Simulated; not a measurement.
# C₂H₇NOSi, SMILES N[SiH]1COC1: energies of removing a hydrogen

Computed with the DFT code, driven from Python.

`c2h7nosi_bde.py`:
```python
"""X-H bond energies of C2H7NOSi without relaxation."""

import dft as az


def single_point(molecule, charge=0, unpaired=0):
    calc = (
        molecule.calculation()
        .basis(gaussian="def2-SVP")
        .functional("r2scan")
    )
    if charge:
        calc = calc.charge(charge)
    if unpaired:
        calc = calc.spin("collinear", total=unpaired)
    report = calc.run().report
    if report["published_state_doubts"]:
        print("  doubts:", report["published_state_doubts"])
    return report["free_energy_ev"]

def without(molecule, index):
    rest = az.Crystal.molecule()
    for i, site in enumerate(molecule.cartesian_sites):
        if i != index:
            rest = rest.atom(site.symbol, site.position_ang)
    return rest


def main() -> None:
    geometry_ang = [
        ("N", (-1.8291, 0.5682, 0.1032)),
        ("Si", (-0.6099, -0.5134, 0.0303)),
        ("C", (0.6757, -0.209, -1.2645)),
        ("O", (1.5165, 0.6101, -0.3049)),
        ("C", (0.9621, -0.0255, 0.8964)),
        ("H", (-2.286, 0.649, 1.0211)),
        ("H", (-1.4732, 1.5486, -0.064)),
        ("H", (-1.0451, -1.8787, 0.2474)),
        ("H", (0.4058, 0.3872, -2.0816)),
        ("H", (1.2918, -1.0786, -1.5478)),
        ("H", (0.8346, 0.7104, 1.7412)),
        ("H", (1.6338, -0.8235, 1.257)),
    ]
    geometry = az.Crystal.molecule()
    for symbol, xyz in geometry_ang:
        geometry = geometry.atom(symbol, xyz)

    whole = single_point(geometry, 0)
    hydrogen = single_point(az.Crystal.molecule().atom("H", (0, 0, 0)), 0, 1)
    print(f"E(molecule) = {whole:.5f} eV, E(H) = {hydrogen:.5f} eV")
    for index in [6, 7, 11]:
        radical = single_point(without(geometry, index), 0, 1)
        print(f"H{index}: homolysis {(radical + hydrogen - whole):.3f} eV")


if __name__ == "__main__":
    main()
```

Output of `python c2h7nosi_bde.py`:
```text
E(molecule) = -13590.74627 eV, E(H) = -13.58417 eV
H6: homolysis 4.822 eV
H7: homolysis 3.978 eV
H11: homolysis 4.308 eV
```

Caveats:
- Total energies depend on the basis set; only differences at equal settings carry meaning.
- The geometry is a force-field or estimated start, not a minimum of this method, and the basis set is short of its limit. All parts are taken at fixed geometry, without zero-point energy.
- Wall time of the script: 78 s on 1 thread of Arm Neoverse N1, with other jobs on the host, peak memory 0.28 GiB.
